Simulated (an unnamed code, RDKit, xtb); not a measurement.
**C3H7NOSi: ranking a sample of isomers**

Which of a sample of isomers of C3H7NOSi is the most stable in the gas at 298.15 K, and what are its properties? The sample is small against all isomers, and the most stable one of this formula need not be in it.

The funnel: GFN2-xTB relaxations, single points with a density functional, relaxations at B3LYP/def2-SVP, harmonic vibrations (at GFN2-xTB), and a last energy at a higher level. All values are calculated.

## (1) Possible bonding patterns

Isomers were taken from a list of plausible structures; this is a sample, not all of them. That gives 4 candidates.

```tsv
label	SMILES	spin
c285	N#CC[SiH2]CO	singlet
c389	C[Si@@H](C#N)CO	singlet
c459	C[Si](C)(O)C#N	singlet
c700	C[Si@@H](O)CC#N	singlet
```

Candidates are built by distance geometry, with a force field where one applies, in up to four conformers (letters a to d).

## (2) Cheap relaxation of all starts

All 13 starts are relaxed the same way. One of them, c700a (taken from a list of positional isomers, embedded by distance geometry and MMFF94), in full:

start.xyz reads:

```xyz
13
c700a
C     -1.907245    -1.054015    -0.454860
C      0.563323    -1.288058     1.346140
C      1.211347    -0.151583     0.703727
N      1.707320     0.787953     0.160770
O     -2.019886    -2.414953     2.172529
Si    -1.300301    -1.142998     1.305365
H     -1.532776    -0.196653    -1.017341
H     -3.001945    -1.023947    -0.490711
H     -1.635526    -1.991290    -1.001245
H     -1.780649     0.065150     1.974141
H     -3.005736    -2.291171     2.328848
H      0.913789    -2.215586     0.889357
H      0.855086    -1.290292     2.418665
```

Run with:

```console
xtb start.xyz --gfn 2 --opt
```

What it wrote, cut to the lines that bear on the results:

```text
* xtb version 6.7.1
[...]
          :  # basis functions                  37          :
[...]
          :  # electrons                        34          :
[...]
          :  Hamiltonian                  GFN2-xTB          :
[...]
          :  net charge                          0          :
          :  unpaired electrons                  0          :
[...]
   *** convergence criteria satisfied after 14 iterations ***
[...]
   *** GEOMETRY OPTIMIZATION CONVERGED AFTER 14 ITERATIONS ***
[...]
   *** convergence criteria satisfied after 3 iterations ***
[...]
         ::                     SUMMARY                     ::
         :::::::::::::::::::::::::::::::::::::::::::::::::::::
         :: total energy             -18.712699293186 Eh    ::
         :: gradient norm              0.000588360554 Eh/a0 ::
         :: HOMO-LUMO gap              5.809065353522 eV    ::
         ::.................................................::
         :: SCC energy               -18.989878602709 Eh    ::
         :: -> isotropic ES            0.050495918003 Eh    ::
         :: -> anisotropic ES          0.004835857570 Eh    ::
         :: -> anisotropic XC          0.017641125314 Eh    ::
         :: -> dispersion             -0.007874344505 Eh    ::
         :: repulsion energy           0.277179309523 Eh    ::
         :: add. restraining           0.000000000000 Eh    ::
         :: total charge              -0.000000000000 e     ::
         :::::::::::::::::::::::::::::::::::::::::::::::::::::
[...]
        17        2.0000           -0.4048066             -11.0153 (HOMO)
        18                         -0.1913274              -5.2063 (LUMO)
[...]
     #   Z          covCN         q      C6AA      α(0)
     1   6 C        3.650    -0.211    25.048     7.189
     2   6 C        3.701    -0.154    23.658     6.955
     3   6 C        1.930     0.101    28.586     8.634
     4   7 N        0.911    -0.276    27.141     7.535
     5   8 O        1.576    -0.466    22.218     6.361
     6  14 Si       3.477     0.540   100.526    19.456
     7   1 H        0.925     0.039     2.459     2.452
     8   1 H        0.925     0.029     2.596     2.520
     9   1 H        0.925     0.044     2.399     2.422
    10   1 H        0.918    -0.072     4.663     3.377
    11   1 H        0.809     0.305     0.704     1.318
    12   1 H        0.924     0.063     2.161     2.299
    13   1 H        0.925     0.056     2.244     2.343
[...]
     #   Z sym  total        # sym  WBO       # sym  WBO       # sym  WBO
 ---------------------------------------------------------------------------
     1   6 C    3.981 --     7 H    0.991     8 H    0.989     9 H    0.981
                             6 Si   0.904
     2   6 C    3.980 --     3 C    1.108    13 H    0.952    12 H    0.946
                             6 Si   0.797
     3   6 C    3.945 --     4 N    2.809     2 C    1.108
     4   7 N    2.994 --     3 C    2.809
     5   8 O    2.194 --     6 Si   1.194    11 H    0.887
     6  14 Si   3.856 --     5 O    1.194     1 C    0.904    10 H    0.876
                             2 C    0.797
     7   1 H    0.998 --     1 C    0.991
     8   1 H    0.999 --     1 C    0.989
     9   1 H    0.998 --     1 C    0.981
    10   1 H    0.995 --     6 Si   0.876
[...]
molecular dipole:
                 x           y           z       tot (Debye)
 q only:       -1.399      -0.739       0.483
   full:       -1.546      -1.164       0.527       5.098
molecular quadrupole (traceless):
[...]
          | TOTAL ENERGY              -18.712699293186 Eh   |
          | GRADIENT NORM               0.000588360554 Eh/α |
          | HOMO-LUMO GAP               5.809065353522 eV   |
           -------------------------------------------------
[...]
```

## (3) What the search left

13 of the 13 relaxations converged. 13 distinct structures remain:

```tsv
label	start	SMILES after	spin	energy (kcal/mol)
c700a	drawn	C[Si@@H](O)CC#N	singlet	0.0
c700c	drawn	C[Si@@H](O)CC#N	singlet	0.6
c700b	drawn	C[Si@@H](O)CC#N	singlet	0.8
c700d	drawn	C[Si@@H](O)CC#N	singlet	1.1
c459a	drawn	C[Si](C)(O)C#N	singlet	13.9
c285d	drawn	N#CC[SiH2]CO	singlet	40.5
c285a	drawn	N#CC[SiH2]CO	singlet	40.6
c285b	drawn	N#CC[SiH2]CO	singlet	40.6
c285c	drawn	N#CC[SiH2]CO	singlet	41.5
c389a	drawn	C[Si@@H](C#N)CO	singlet	52.0
c389c	drawn	C[Si@@H](C#N)CO	singlet	52.1
c389b	drawn	C[Si@@H](C#N)CO	singlet	52.2
c389d	drawn	C[Si@@H](C#N)CO	singlet	52.7
```

## (4) Screening with a density functional

A choice of the minima (the low ones first, few conformers of a pattern, up to a cap) and the lowest that fell apart get a single point at r2SCAN-D4/def2-SVP on the tight-binding geometry, and one at HF/STO-3G for comparison. The lowest singlets are also tried as triplets at the same geometry (label ending in t). Within 40 kcal/mol but not screened, among others: c700b, c700d. The first, c700a:

input.yaml reads:

```yaml
crystal:
  periodic: [false, false, false]
  atoms:
    - {symbol: C, position_ang: [-1.960623, -1.051354, -0.482491]}
    - {symbol: C, position_ang: [0.525166, -1.254028, 1.407155]}
    - {symbol: C, position_ang: [1.198659, -0.203161, 0.719124]}
    - {symbol: N, position_ang: [1.715056, 0.650769, 0.157852]}
    - {symbol: O, position_ang: [-1.878257, -2.330140, 2.164121]}
    - {symbol: Si, position_ang: [-1.375015, -1.029231, 1.320306]}
    - {symbol: H, position_ang: [-1.492064, -0.256745, -1.054272]}
    - {symbol: H, position_ang: [-3.036233, -0.914053, -0.554873]}
    - {symbol: H, position_ang: [-1.717834, -1.992279, -0.970905]}
    - {symbol: H, position_ang: [-1.777134, 0.209360, 1.991729]}
    - {symbol: H, position_ang: [-2.798206, -2.569966, 2.230342]}
    - {symbol: H, position_ang: [0.812642, -2.206717, 0.959702]}
    - {symbol: H, position_ang: [0.850645, -1.259899, 2.447596]}
basis:
  gaussian:
    orbitals: def2-SVP
scf:
  lower_state_search: "off"
hamiltonian:
  xc: {name: r2SCAN}
  dispersion: d4
output: {orbitals: {seedname: orbitals}}
```

Run with:

```console
dft run input.yaml --threads 2 --pin off --max-ram 5220MiB --events-out events.jsonl --progress --plain --runs-dir runs
```

What it wrote, cut to the lines that bear on the results:

```text
Warning: RAYON_NUM_THREADS=2 ignored (pool sized by the plan → 2); use --threads N
Functional definition: r2SCAN
  name "r2SCAN"
[...]
1391 factors; their error is unknown
[...]
mean field -14628.67739752 eV, -537.5939786851 hartree, gradient 1.5e-6 eV, S^2 0.000000; 0 other end points of the search recorded, 0 dependent functions left out
reference -14628.67740741 eV, -537.5939790486 hartree; 27, 27 occupied and 96, 96 virtual orbitals, 1391 factors
Total energy: -14628.75053950 eV, -537.5966666034 hartree
Checks for a lower state left out: stability, starts, cluster_reference, orbital_swaps, neighbouring_geometries, increment
```

Run time: 4.8 s. Hardware: 2 threads of AMD EPYC (Zen 3), shared host; peak memory 0.16 GiB.

Relative energies in kcal/mol, each column from its lowest structure that stays in one piece:

```tsv
label	SMILES	spin	GFN2-xTB	HF/STO-3G	r2SCAN-D4/def2-SVP
c459a	C[Si](C)(O)C#N	singlet	13.9	0.0	0.0
c700a	C[Si@@H](O)CC#N	singlet	0.0	18.6	11.2
c700c	C[Si@@H](O)CC#N	singlet	0.6	19.1	11.5
c285d	N#CC[SiH2]CO	singlet	40.5	43.6	56.1
c459at	C[Si](C)(O)C#N	triplet	–	–	143.5
c700at	C[Si@@H](O)CC#N	triplet	–	–	162.6
```

Measured from c459a, GFN2-xTB misplaces c285d by 29 kcal/mol against r2SCAN-D4/def2-SVP, so minima dropped on its energies alone could hide the lowest isomer.

## (5) Third filter: density-functional geometries

3 candidates are relaxed at B3LYP/def2-SVP (chosen among the lowest in one piece, one conformer a pattern). The first, c459a:

input.yaml reads:

```yaml
crystal:
  periodic: [false, false, false]
  atoms:
    - {symbol: C, position_ang: [-0.391483, -1.263047, -0.853451]}
    - {symbol: C, position_ang: [-0.569519, -2.041687, 2.194343]}
    - {symbol: C, position_ang: [-0.554659, 0.893313, 1.313316]}
    - {symbol: "N", position_ang: [-0.171829, 1.932859, 1.600797]}
    - {symbol: O, position_ang: [-2.743849, -0.625950, 0.800748]}
    - {symbol: Si, position_ang: [-1.126489, -0.827050, 0.843306]}
    - {symbol: H, position_ang: [0.693901, -1.248519, -0.834469]}
    - {symbol: H, position_ang: [-0.713613, -0.555066, -1.612540]}
    - {symbol: H, position_ang: [-0.697437, -2.254255, -1.178771]}
    - {symbol: H, position_ang: [-0.988253, -1.771345, 3.159966]}
    - {symbol: H, position_ang: [-0.887435, -3.057703, 1.972141]}
    - {symbol: H, position_ang: [0.510647, -2.055467, 2.299438]}
    - {symbol: H, position_ang: [-3.353147, -1.325802, 0.585079]}
basis:
  gaussian:
    orbitals: def2-SVP
scf:
  lower_state_search: off
hamiltonian:
  xc: {name: B3LYP}
relax:
  f_tol: 0.006
```

Run with:

```console
dft run input.yaml --threads 2 --pin off --max-ram 5220MiB --events-out events.jsonl --progress --plain --runs-dir runs
```

What it wrote, cut to the lines that bear on the results:

```text
Warning: RAYON_NUM_THREADS=2 ignored (pool sized by the plan → 2); use --threads N
[...]
Functional definition: B3LYP
  name "B3LYP"
[...]
1344 factors; integrals over basis functions are off by at most 3.7e-4 eV
[...]
mean field -14634.32722737 eV, -537.8016061026 hartree, gradient 6.7e-6 eV, S^2 0.000000; 0 other end points of the search recorded, 0 dependent functions left out
[...]
reference -14634.32748377 eV, -537.8016155250 hartree; 27, 27 occupied and 96, 96 virtual orbitals, 1344 factors
relax step   1: F+E_penalty+E_count = -14634.32722737 eV  Δ(F+E_penalty+E_count) = +0.000e0 eV  max|allowed force component| = 1.998e0 eV/Å  Δτ_max = 0.0000 Å  (15 SCF iters, accepted)
[...]
relax step   5: F+E_penalty+E_count = -14634.41699494 eV  Δ(F+E_penalty+E_count) = -6.887e-4 eV  max|allowed force component| = 2.855e-2 eV/Å  Δτ_max = 0.0101 Å  (22 SCF iters, accepted)
[...]
Atom 4 at    -2.787037    -0.647766     0.791967 Å, force    -0.003070     0.000417    -0.000081 eV/Å
Atom 5 at    -1.129200    -0.834422     0.840875 Å, force    -0.001059     0.001245     0.000318 eV/Å
Atom 6 at     0.698360    -1.248398    -0.795911 Å, force     0.000235     0.000522    -0.001350 eV/Å
Atom 7 at    -0.721374    -0.517320    -1.592140 Å, force     0.000766     0.001292     0.000316 eV/Å
Atom 8 at    -0.725325    -2.251192    -1.168621 Å, force     0.000193    -0.000169     0.000493 eV/Å
Atom 9 at    -0.997595    -1.728717     3.158046 Å, force     0.000724     0.001287     0.000414 eV/Å
Atom 10 at    -0.907961    -3.049245     1.960631 Å, force     0.000322     0.000036    -0.000520 eV/Å
Atom 11 at     0.519901    -2.030677     2.269136 Å, force     0.000049    -0.000187     0.001499 eV/Å
Atom 12 at    -3.325201    -1.414493     0.563987 Å, force     0.000327     0.000567     0.000181 eV/Å
Dipole moment:    -0.183519    -1.039187    -0.276132 e Å
Checks for a lower state left out: stability, starts, cluster_reference, orbital_swaps, neighbouring_geometries, increment
```

It took 42 s on 2 threads of AMD EPYC (Zen 3), shared host; peak memory 0.27 GiB.

Energy change by step (eV): 0.0000, -0.0737, -0.0847, -0.0891, -0.0898, -0.0898.

After the run. Bond lengths: C3–N4 1.161 Å, C1–Si6 1.873 Å, C2–Si6 1.873 Å, C3–Si6 1.872 Å, O5–Si6 1.669 Å, C1–H7 1.102 Å, C1–H8 1.101 Å, C1–H9 1.103 Å, C2–H10 1.101 Å, C2–H11 1.103 Å, C2–H12 1.102 Å, O5–H13 0.964 Å. Some angles: N4–C3–Si6 177.4°, C1–Si6–C2 112.7°, C1–Si6–C3 107.7°, C1–Si6–O5 112.6°, C2–Si6–C3 107.7°, C2–Si6–O5 112.6°, C3–Si6–O5 102.9°, Si6–C1–H7 110.8°, Si6–C1–H8 110.8°, Si6–C1–H9 111.1°.

## (6) The relaxed candidates

```tsv
label	spin	r2SCAN-D4/def2-SVP (kcal/mol)	B3LYP/def2-SVP, relaxed (kcal/mol)	time
c459a	singlet	0.0	0.0	42 s
c700a	singlet	11.2	10.7	85 s
c285d	singlet	56.1	54.8	71 s
```

c459a: Bond lengths: C3–N4 1.161 Å, C1–Si6 1.873 Å, C2–Si6 1.873 Å, C3–Si6 1.872 Å, O5–Si6 1.669 Å, C1–H7 1.102 Å, C1–H8 1.101 Å, C1–H9 1.103 Å, C2–H10 1.101 Å, C2–H11 1.103 Å, C2–H12 1.102 Å, O5–H13 0.964 Å. Some angles: N4–C3–Si6 177.4°, C1–Si6–C2 112.7°, C1–Si6–C3 107.7°, C1–Si6–O5 112.6°, C2–Si6–C3 107.7°, C2–Si6–O5 112.6°, C3–Si6–O5 102.9°, Si6–C1–H7 110.8°, Si6–C1–H8 110.8°, Si6–C1–H9 111.1°.

c700a: Bond lengths: C2–C3 1.454 Å, C3–N4 1.160 Å, C1–Si6 1.873 Å, C2–Si6 1.907 Å, O5–Si6 1.673 Å, C1–H7 1.103 Å, C1–H8 1.103 Å, C1–H9 1.102 Å, Si6–H10 1.493 Å, O5–H11 0.964 Å, C2–H12 1.104 Å, C2–H13 1.103 Å. Some angles: C2–C3–N4 177.4°, C3–C2–Si6 112.9°, C1–Si6–C2 110.8°, C1–Si6–O5 113.3°, C2–Si6–O5 102.1°, C3–C2–H12 109.8°, C3–C2–H13 109.9°, Si6–C2–H12 108.4°, Si6–C2–H13 108.6°, C1–Si6–H10 110.4°.

c285d: Bond lengths: C1–C2 1.453 Å, C1–N4 1.161 Å, C3–O5 1.418 Å, C2–Si6 1.934 Å, C3–Si6 1.907 Å, C2–H7 1.103 Å, C2–H8 1.102 Å, Si6–H9 1.488 Å, Si6–H10 1.494 Å, C3–H11 1.104 Å, C3–H12 1.110 Å, O5–H13 0.969 Å. Some angles: C1–C2–Si6 111.6°, C2–C1–N4 175.1°, O5–C3–Si6 112.1°, C2–Si6–C3 109.6°, C1–C2–H7 109.0°, C1–C2–H8 110.1°, Si6–C2–H7 108.9°, Si6–C2–H8 109.9°, C3–O5–H13 109.2°, O5–C3–H11 107.2°.

[end of part 1 of 2]
